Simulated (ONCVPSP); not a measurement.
**Pseudopotential generation for magnesium: ONCV, PBEsol**

Aim: build the potential from the settings below, then test how well it stands in for the atom: other configurations, scattering, ghost states and the plane-wave cutoff that it needs.

Program: ONCVPSP 4.0.1. Reference atom: PBEsol, scalar-relativistic, spherical and spin-unpolarised. All values are calculated.

**1. Settings**

The settings as typed:

```
element                 : magnesium (Mg, Z = 12)
type                    : optimised norm-conserving Vanderbilt (ONCV)
frozen core             : [He] 2s2
valence charge          : 8
reference configuration : 2p6 3s2
partial waves           : 3s: rc 2.30 bohr, ncon 4, nbas 7, qcut 3 1/bohr, 2 projectors, debl 0.6 Ha; 2p: rc 0.90 bohr, ncon 4, nbas 7, qcut 12.7 1/bohr, 2 projectors, debl 1.3 Ha; d scattering state at 0.07 Ha: rc 1.75 bohr, ncon 3, nbas 6, qcut 5.5 1/bohr, 2 projectors, debl 0.6 Ha
local potential         : polynomial inside 0.70 bohr (lpopt 5, dvloc0 0 Ha)
core correction         : polynomial model core, fcfact 0.3
```

The outer shells as boxes (Hund's rule for the drawing; the calculation is spin-unpolarised):

```
[He] core
2s [↑↓]
2p [↑↓][↑↓][↑↓]
3s [↑↓]
```

The nodes and maxima of the atom's own shells, from an earlier all-electron run, set the scale for the radii.

All-electron outer shells of the reference configuration (PBEsol, scalar-relativistic, ld1.x):

```csv
shell,level (eV),outermost node (bohr),outermost maximum (bohr)
2s,-79.59,0.18,0.55
2p,-46.55,–,0.48
3s,-4.68,0.90,2.56
3p,-1.30,0.96,3.50
```

**2. The generation run**

File Mg.dat:

```
# ATOM AND REFERENCE CONFIGURATION
# atsym  z   nc   nv     iexc    psfile
  Mg 12.00    2    2  -116133      upf
#
#   n    l    f
    1    0    2.00
    2    0    2.00
    2    1    6.00
    3    0    2.00
#
# PSEUDOPOTENTIAL AND OPTIMIZATION
# lmax
    2
#
#   l,   rc,      ep,       ncon, nbas, qcut
    0    2.30    0.00    4    7    3.00
    1    0.90    0.00    4    7   12.70
    2    1.75    0.07    3    6    5.50
#
# LOCAL POTENTIAL
# lloc, lpopt,  rc(5),   dvloc0
    4    5    0.70    0.00
#
# VANDERBILT-KLEINMAN-BYLANDER PROJECTORs
# l, nproj, debl
    0    2    0.60
    1    2    1.30
    2    2    0.60
#
# MODEL CORE CHARGE
# icmod, fcfact, rcfact
    1    0.30    0.00
#
# LOG DERIVATIVE ANALYSIS
# epsh1, epsh2, depsh
   -3.00    5.00    0.02
#
# OUTPUT GRID
# rlmax, drl
    6.00    0.01
#
# TEST CONFIGURATIONS
# ncnf
    4
# nvcnf
#   n    l    f
    2
    2    1    6.00
    3    0    1.00
#
    2
    2    1    6.00
    3    0    0.00
#
    2
    2    1    6.00
    3    0    1.50
#
    3
    2    1    6.00
    3    0    0.00
    3    1    2.00
#
```

The run is started by

```console
oncvpsp.x < Mg.dat > Mg.out
```

Output in Mg.out (without the consistency checks and plot data):

```text
ONCVPSP  (Optimized Norm-Conservinng Vanderbilt PSeudopotential)
scalar-relativistic version 4.0.1

#   n    l    f        energy (Ha)
    1    0    2.00    -4.6180734E+01
    2    0    2.00    -2.9250022E+00
    2    1    6.00    -1.7107203E+00
    3    0    2.00    -1.7196491E-01

Reference configufation results
  iterations    26
  all-electron total energy (Ha)   -1.99840359D+02

Begin loop to  construct optimized pseudo wave functions
and semi-local pseudopoentials for all angular momenta

   Wellstate for l =  0  n =  4
     eigenvalue =   0.4280
     asymptotic potential =   0.9280
     half-point radius =  5.4453

Calculating optimized projector #   1

 for l=   0

    Fraction of norm inside rc  0.271793
    Optimizing pswf for qcut=   2.99 a_B^-1,  ecut=   4.47 Ha
    Residual kinetic energy error=  2.88D-04 Ha

    Energy error per electron        Cutoff
         Ha          eV             Ha
         0.01000     0.27211        1.93
         0.00100     0.02721        3.61
         0.00010     0.00272        7.71
         0.00001     0.00027       19.46

Calculating optimized projector #   2

 for l=   0

    Fraction of norm inside rc  0.229309
    Optimizing pswf for qcut=   2.99 a_B^-1,  ecut=   4.47 Ha
    Residual kinetic energy error=  8.34D-04 Ha

    Energy error per electron        Cutoff
         Ha          eV             Ha
         0.01000     0.27211        2.81
         0.00100     0.02721        4.34
         0.00010     0.00272       10.97
         0.00001     0.00027       29.93

WARNING wellstate: negative energy specified for n= 3 l=  1
WARNING scattering state with energy  0.25000000
WARNING will be used for the first projector

   Wellstate for l =  1  n =  3
     eigenvalue =   0.2500
     asymptotic potential =   0.7500
     half-point radius =  3.3701

Calculating optimized projector #   1

 for l=   1

    Fraction of norm inside rc  0.768164
    Optimizing pswf for qcut=  12.71 a_B^-1,  ecut=  80.73 Ha
    Residual kinetic energy error=  4.07D-04 Ha

    Energy error per electron        Cutoff
         Ha          eV             Ha
         0.01000     0.27211       62.57
         0.00100     0.02721       75.39
         0.00010     0.00272      157.31
         0.00001     0.00027      198.72

Calculating optimized projector #   2

 for l=   1

    Fraction of norm inside rc  0.045281
    Optimizing pswf for qcut=  12.71 a_B^-1,  ecut=  80.73 Ha
    Residual kinetic energy error=  9.15D-05 Ha

    Energy error per electron        Cutoff
         Ha          eV             Ha
         0.01000     0.27211       49.71
         0.00100     0.02721       66.98
         0.00010     0.00272       80.04
         0.00001     0.00027      126.38

   Wellstate for l =  2  n =  3
     eigenvalue =   0.0700
     asymptotic potential =   0.5700
     half-point radius = 17.7968

   Wellstate for l =  2  n =  4
     eigenvalue =   0.6700
     asymptotic potential =   1.1700
     half-point radius =  6.3613

Calculating optimized projector #   1

 for l=   2

    Fraction of norm inside rc  0.003951
    Optimizing pswf for qcut=   5.49 a_B^-1,  ecut=  15.07 Ha
    Residual kinetic energy error=  1.03D-06 Ha

    Energy error per electron        Cutoff
         Ha          eV             Ha
         0.01000     0.27211        0.62
         0.00100     0.02721        2.34
         0.00010     0.00272        7.15
         0.00001     0.00027       11.47

Calculating optimized projector #   2

 for l=   2

    Fraction of norm inside rc  0.087506
    Optimizing pswf for qcut=   5.49 a_B^-1,  ecut=  15.07 Ha
    Residual kinetic energy error=  6.24D-05 Ha

    Energy error per electron        Cutoff
         Ha          eV             Ha
         0.01000     0.27211        5.35
         0.00100     0.02721       10.35
         0.00010     0.00272       14.32
         0.00001     0.00027       22.26

Construct Vanderbilt / Kleinmman-Bylander projectors

B matrix Hermiticity error, ll=   0
   1   2    1.3488E-05

  Orthonormal projector coefficients  5.4206E+00  3.8396E-01

B matrix Hermiticity error, ll=   1
   1   2    1.4502E-04

  Orthonormal projector coefficients -1.0550E+01 -3.4729E+00

B matrix Hermiticity error, ll=   2
   1   2    7.6804E-07

  Orthonormal projector coefficients -7.4943E+00 -2.3501E+00

Model core correction analysis
  based on d2Exc/dn_idn_j

d2excae - all-electron derivatives

   -6.528619D-02   -3.128835D-03
   -3.260212D-03   -1.164619D-02

d2excps - pseudofunction derivatives with no core correction

   -8.068452D-02   -2.545145D-03
   -2.667874D-03   -1.200699D-02

rms 2nd derivative error    7.712494E-03

Polynomial model core charge

d2excps - pseudofunction derivatives with core correction

   -7.125753D-02   -2.300181D-03
   -2.431496D-03   -1.165011D-02

rms 2nd derivative error    3.042628E-03

Pseudoatom total energy  -37.860815

Diagnostic tests using Vanderbilt-Kleinman-Bylander pseudopotentials
  1 or more projectors used as specified by nproj input data

   l    rcore       rmatch      e in        delta e   norm test  slope test

   0   2.3104765   2.3806276  -0.1719649  -0.0000003   1.0000122   1.0000025
   0   2.3104765   2.3806276   0.4280351   0.0000010   1.0000497   1.0000497

   1   0.9032721   0.9306974  -1.7107203  -0.0000271   1.0001143   1.0001442
   1   0.9032721   0.9306974   0.2500000  -0.0000063   1.0002416   1.0002416

   2   1.7546659   1.8079414   0.0700000  -0.0000486   1.0000248   1.0000248
   2   1.7546659   1.8079414   0.6700000  -0.0000373   1.0000317   1.0000317

 Testing for bound ghosts
   n   l    E NL Schr. Eq   E Basis Diag.   E Cutoff

       0                       -1.004610     34.89  WARNING - GHOST(-)
   1   0       -0.171965       -0.164804     34.89

   2   1       -1.710747       -1.707265    272.36

 Testing for highly-localized positive-energy ghosts
       l    <radius>/rc     E Basis Diag.   E Cutoff

Test configuration 0

   n   l     f        eae           eps        diff
   1   0  2.0000  -46.18073371
   2   0  2.0000   -2.92500224
   2   1  6.0000   -1.71072028   -1.71074735   -2.71D-05
   3   0  2.0000   -0.17196491   -0.17196517   -2.60D-07

    Total energies and differences
      AE_ref= -1.99840359D+02  AE_tst= -1.99840359D+02  dif=  0.00D+00
      PS_ref= -3.78608149D+01  PS_tst= -3.78608149D+01  dif=  7.11D-14
      PSP excitation error= -7.11D-14

Test configuration 1

   n   l     f        eae           eps        diff
   1   0  2.0000  -46.51888254
   2   0  2.0000   -3.25805783
   2   1  6.0000   -2.04336711   -2.03898186    4.39D-03
   3   0  1.0000   -0.41564434   -0.41558035    6.40D-05

    Total energies and differences
      AE_ref= -1.99840359D+02  AE_tst= -1.99549283D+02  dif=  2.91D-01
      PS_ref= -3.78608149D+01  PS_tst= -3.75697552D+01  dif=  2.91D-01
      PSP excitation error=  1.68D-05

Test configuration 2

   n   l     f        eae           eps        diff
   1   0  2.0000  -46.93298535
   2   0  2.0000   -3.66231457
   2   1  6.0000   -2.44663152   -2.43447933    1.22D-02

    Total energies and differences
      AE_ref= -1.99840359D+02  AE_tst= -1.99004798D+02  dif=  8.36D-01
      PS_ref= -3.78608149D+01  PS_tst= -3.70253950D+01  dif=  8.35D-01
      PSP excitation error=  1.41D-04

Test configuration 3

   n   l     f        eae           eps        diff
   1   0  2.0000  -46.33920990
   2   0  2.0000   -3.08150963
   2   1  6.0000   -1.86706563   -1.86530696    1.76D-03
   3   0  1.5000   -0.28971252   -0.28969336    1.92D-05

    Total energies and differences
      AE_ref= -1.99840359D+02  AE_tst= -1.99725374D+02  dif=  1.15D-01
      PS_ref= -3.78608149D+01  PS_tst= -3.77458310D+01  dif=  1.15D-01
      PSP excitation error=  1.13D-06

Test configuration 4

   n   l     f        eae           eps        diff
   1   0  2.0000  -46.32858002
   2   0  2.0000   -3.07046610
   2   1  6.0000   -1.85498122   -1.84227662    1.27D-02
   3   1  2.0000   -0.09691589   -0.09687737    3.85D-05

    Total energies and differences
      AE_ref= -1.99840359D+02  AE_tst= -1.99578476D+02  dif=  2.62D-01
      PS_ref= -3.78608149D+01  PS_tst= -3.75987280D+01  dif=  2.62D-01
      PSP excitation error= -2.04D-04
```

Run time: 6.5 s. Hardware: 1 thread of Intel Xeon Platinum 8259CL at 2.50GHz, shared host.

The projector energies used in the p channel were -1.711, 0.250 Ha; the program set a typed value aside.

All-electron and pseudo partial waves u(r) = r·R(r), from the program's wave files:

```csv
r (bohr),2p AE,2p PS,3s AE,3s PS
0.115,0.3661,0.1916,0.0887,0.0117
0.230,0.8128,0.6311,-0.0807,0.0250
0.345,1.0673,1.0413,-0.2025,0.0410
0.460,1.1494,1.2301,-0.2414,0.0607
0.575,1.1215,1.1946,-0.2175,0.0842
0.690,1.0352,1.0587,-0.1556,0.1117
0.805,0.9235,0.9248,-0.0747,0.1429
0.920,0.8055,0.8054,0.0133,0.1778
1.035,0.6916,0.6915,0.1006,0.2161
1.150,0.5871,0.5871,0.1828,0.2575
1.265,0.4942,0.4942,0.2578,0.3014
1.380,0.4134,0.4133,0.3244,0.3465
1.495,0.3441,0.3441,0.3824,0.3916
1.610,0.2853,0.2853,0.4320,0.4347
1.725,0.2360,0.2359,0.4740,0.4741
1.840,0.1948,0.1948,0.5089,0.5085
1.955,0.1606,0.1606,0.5372,0.5369
2.070,0.1322,0.1322,0.5595,0.5594
2.185,0.1088,0.1087,0.5761,0.5761
2.300,0.0893,0.0893,0.5876,0.5876
2.415,0.0733,0.0733,0.5945,0.5944
2.530,0.0601,0.0601,0.5972,0.5972
2.645,0.0492,0.0492,0.5963,0.5963
2.760,0.0403,0.0403,0.5923,0.5923
2.875,0.0330,0.0330,0.5855,0.5855
2.990,0.0269,0.0269,0.5763,0.5763
```

Densities times 4π (e/bohr³); a dash where the program caps the true core:

```
r (bohr)  pseudo valence  true core  model core
   0.115           16.66          –       7.562
   0.345           54.69      18.93       7.044
   0.575           25.95      9.222       5.209
   0.805           7.985      3.195       2.718
   1.035           2.766     0.9603      0.9558
   1.265            1.03     0.2761      0.2761
   1.495          0.4552    0.07837     0.07837
   1.725          0.2633    0.02223     0.02223
   1.955          0.1913   0.006368    0.006368
   2.185          0.1539   0.001844    0.001844
   2.415          0.1267   0.000538    0.000538
   2.645          0.1037  0.0001581   0.0001581
   2.875         0.08374  4.673e-05   4.673e-05
```

**3. The configuration tests of the same run**

The tests as a table, with energies relative to 2p6 3s2.

```csv
valence configuration,charge,ΔE all-electron (eV),error AE − PS (meV)
2p6 3s1,+1,7.921,+0.5
2p6 3s0,+2,22.737,+3.8
2p6 3s1.5,+0.5,3.129,0.0
2p6 3s0 3p2,0,7.126,-5.6
```

**4. Does it scatter like the atom?**

Taken from the files of the generation run. The phase is arctan(r·R′/R) of the radial function R, unwrapped, with energies in Ha. A pole is an energy at which the radial function vanishes at the test radius. The pseudo phase is shifted by a multiple of π to meet the all-electron one at the reference energy. Levels narrower than the energy grid can be missing from the poles. The last column is the largest difference on the grid between −0.5 and +0.5 Ha.

| channel | radius (bohr) | reference (Ha) | poles AE | poles PS | window around the reference with phases within 0.05 rad (Ha) | largest difference near zero (rad) |
| --- | --- | --- | --- | --- | --- | --- |
| s | 2.34 | -0.17 | -2.92, 1.14 | -1.00, 1.14, 4.99 | -1.0 to 2.4 | 0.000 |
| p | 0.91 | -1.71 | 0.28 | 0.28 | the whole range | 0.000 |
| d | 1.78 | 0.07 | 2.95 | 2.84, 4.91 | below 3.2 | 0.000 |

Phases (rad) along the scan:

```csv
E (Ha),d AE,d PS,p AE,p PS
-2.98,1.298,1.298,-0.355,-0.355
-2.54,1.274,1.273,-0.695,-0.695
-2.10,1.242,1.242,-0.962,-0.962
-1.66,1.201,1.201,-1.155,-1.155
-1.22,1.143,1.143,-1.294,-1.294
-0.78,1.054,1.054,-1.398,-1.398
-0.34,0.905,0.905,-1.480,-1.480
0.10,0.614,0.614,-1.547,-1.547
0.54,0.021,0.021,-1.605,-1.605
0.98,-0.706,-0.707,-1.657,-1.657
1.42,-1.121,-1.121,-1.705,-1.705
1.86,-1.327,-1.329,-1.753,-1.753
2.30,-1.449,-1.454,-1.801,-1.801
2.74,-1.536,-1.550,-1.852,-1.852
3.18,-1.609,-1.654,-1.907,-1.907
3.62,-1.683,-1.904,-1.970,-1.970
4.06,-1.776,-4.234,-2.044,-2.044
4.50,-1.927,-4.619,-2.134,-2.133
4.94,-2.280,-4.717,-2.245,-2.244
```

**5. Plane-wave cutoff and ghosts**

From the same output: the cutoffs (Ha) at which the residual kinetic energy of the hardest occupied pseudo-wave falls to 1 and 0.1 mHa per electron are 75 Ha and 157 Ha.

The program's own ghost test: GHOST(-) flagged for s at -27.3 eV; no localised positive-energy state flagged.

Cutoff (Ha) at which the first wave of each channel reaches a given error (Ha per electron):

| error | s | p | d |
| --- | --- | --- | --- |
| 1.0e-02 | 1.9 | 62.6 | 0.6 |
| 3.2e-03 | 2.8 | 69.2 | 1.1 |
| 1.0e-03 | 3.6 | 75.4 | 2.3 |
| 3.2e-04 | 4.4 | 83.7 | 4.6 |
| 1.0e-04 | 7.7 | 157.3 | 7.1 |
| 3.2e-05 | 15.9 | 180.1 | 9.5 |
| 1.0e-05 | 19.5 | 198.7 | 11.5 |

**6. Summary of results**

| quantity | value |
| --- | --- |
| cutoffs for 1 and 0.1 mHa per electron, occupied waves | 75 Ha and 157 Ha |
| bound ghosts | s at -27.34 eV |
| GHOST(+) flags | none at low energy |
| largest test error (AE − PS) | -5.6 meV, for 2p6 3s0 3p2 |
| largest phase difference near zero energy, channels read | 0.000 rad |
| rms error of d²Exc/dn², without and with the model core | 7.71 and 3.04 mHa |
| projector energies reset by the program | p: -1.711, 0.250 Ha |

In words: A bound ghost (s) makes it unfit for use: electrons can fall into a state that the atom doesn't have. The worst unpolarised test, 2p6 3s0 3p2, is off by 5.6 meV on 7.1 eV; by total energies transferability rates as good. Atomic tests can pass in spite of a ghost, since they solve only for the levels asked. The potential is very hard: the looser tolerance needs 75 Ha. At the looser tolerance the 2p wave is the slowest; 3s needs 4 Ha. Near zero energy the phases of the channels with partial waves agree within 0.001 rad. These are tests on the free atom; a crystal test is still owed.
